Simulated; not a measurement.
# Tl2B: one candidate structure, part 2 of 2

Where does Tl2B go from the start given, Cr2B type (I4/mcm, No. 140)?

DFT PBE, scalar-relativistic, plane waves, PAW. Earlier steps stand in the parts before.

## 4. Changing settings: ecutrho_ratio 4, xc revpbe, ecutwfc left out

input.yaml reads:

```yaml
crystal:
  lattice:
    - [-3.2869269854, 3.2869269854, 3.1178961354]
    - [3.2869269854, -3.2869269854, 3.1178961354]
    - [3.2869269854, 3.2869269854, -3.1178961354]
  atoms:
    - { symbol: Tl, position: [0.6787528972, 0.1787528972, 0.8575057945] }
    - { symbol: Tl, position: [0.1787528972, 0.3212471028, 0.5] }
    - { symbol: Tl, position: [0.3212471028, 0.8212471028, 0.1424942055] }
    - { symbol: Tl, position: [0.8212471028, 0.6787528972, 0.5] }
    - { symbol: B, position: [0.25, 0.25, 0.0] }
    - { symbol: B, position: [0.75, 0.75, 0.0] }
basis:
  ecutrho_ratio: 4
kpoints:
  mp_grid: { grid: [10, 10, 10] }
hamiltonian:
  xc: revpbe
scf:
  occupations: { method: gaussian, width: 0.1 }
output:
  forces: true
  eigenvalues: true
  stress: true
```

Launch:

```
$ dft run input.yaml --threads 1 --pin off --max-ram 2560MiB --backend cpu --events-out ev --progress --plain --runs-dir out
```

Output, cut to the lines that bear on the results:

```text
Warning: RAYON_NUM_THREADS=1 ignored (pool sized by the plan → 1); use --threads N
[...]
Pseudopotentials: kind: paw
Pseudopotential: Tl, paw, valence charge 13, recommended cutoff 420 eV (normal), Tl.paw
Pseudopotential: B, paw, valence charge 3, recommended cutoff 420 eV (normal), B.paw
Functional definition: revPBE
[...]
Crystal: 6 atoms, lattice volume = 134.742 Å³
Basis set: ecut = 420 eV, 2643 PW (Γ), exchange–correlation on 80×80×80 points (8 copies of the dense FFT grid, shifted against one another)
Bands: 35, of which v1, the nominal top of the filled ones, is band 29 counted from 1 (28 counted from 0)
Symmetry: 16 space group operations
Space group: I4/mcm (ITA 140), of the structure as read, at distance tolerance 5.1e-5 Å
k-points: 102 of 1000
[...]
SCF iter   1: F=—  HF=-46126.169217 eV  |F-HF|=—  |Δ(HF+E_count)|=         —  Δρ=2.24e-3  dr2=5.56e-3  ethr=1.77e-3  ⟨swp⟩=5.7  Hψ=14351  notcnv=0
[...]
SCF iter   6: F=-46126.164345 eV  HF=-46126.164345 eV  |F-HF|=2.15e-8  |Δ(HF+E_count)|=   6.02e-7  Δρ=6.54e-6  dr2=6.98e-8  ethr=1.72e-10  ⟨swp⟩=5.5  Hψ=15581  notcnv=0
[...]
SCF converged after 6 iterations
Free energy (F): -46126.164345 eV
[...]
E sigma→0 (E₀):  -46126.158788 eV
Entropy (-TS):   -0.011114 eV (-1.852 meV/atom)
Fermi energy:    9.789487 eV
[...]
--- Forces (eV/Å), atoms counted from 1 ---
  atom   1  Tl    -0.00886137    -0.00886137     0.00000000
  atom   2  Tl     0.00886137    -0.00886137     0.00000000
  atom   3  Tl     0.00886137     0.00886137     0.00000000
  atom   4  Tl    -0.00886137     0.00886137     0.00000000
  atom   5  B      0.00000000     0.00000000     0.00000000
  atom   6  B      0.00000000     0.00000000     0.00000000
[...]
--- Stress (GPa, compression-positive) ---
        1.464161      -0.000000      -0.000000
       -0.000000       1.464161      -0.000000
       -0.000000       0.000000       1.317139
  P = ⅓ Tr σ = 1.4152 GPa (14.152 kbar)
--- Band table (eV; the first three rows and the last of 102) ---
[...]
```

Wall time 22 s (1 thread of Intel Xeon Platinum 8375C at 2.90GHz (Ice Lake), shared host); peak memory 0.65 GiB.

| run | ending | energy change | pressure (GPa) | gap (eV) | force (eV/Å) | cycles | time |
| --- | --- | --- | --- | --- | --- | --- | --- |
| step 3 | converged | - | 0.0 | 0.00 | 0.00 | - | 4.2 min |
| variant | converged | not comparable | 1.4 | 0.00 | 0.01 | 6 | 22 s |

A change of functional puts the total energy on another scale; the pressure goes from 0.0 to 1.4 GPa. At this fixed cell a higher pressure means that this functional prefers a larger volume than the reference.

## 5. Results

The summary covers parts 1 to 2. Changes of volume or cell count from the first structure of part 1.

Formation energies count from the elements, computed with the same settings in runs not shown here.

```
                          quantity                                                                      value
               cell (conventional)  a = 6.574 Å, b = 6.574 Å, c = 6.236 Å, α = 90.00°, β = 90.00°, γ = 90.00°
                       space group                                                           I4/mcm (No. 140)
                            volume                                                              22.46 Å³/atom
                   gap on the mesh                                                               none (metal)
formation energy from the elements                                                             +1.085 eV/atom
```

In words: The space group stayed I4/mcm, and from the first guess the volume went from 21.85 to 22.46 Å³/atom. The formation energy of +1.08 eV/atom is positive, so the elements lie lower than this structure; another structure of the compound can lie lower. The runs treat Tl without spin-orbit coupling.
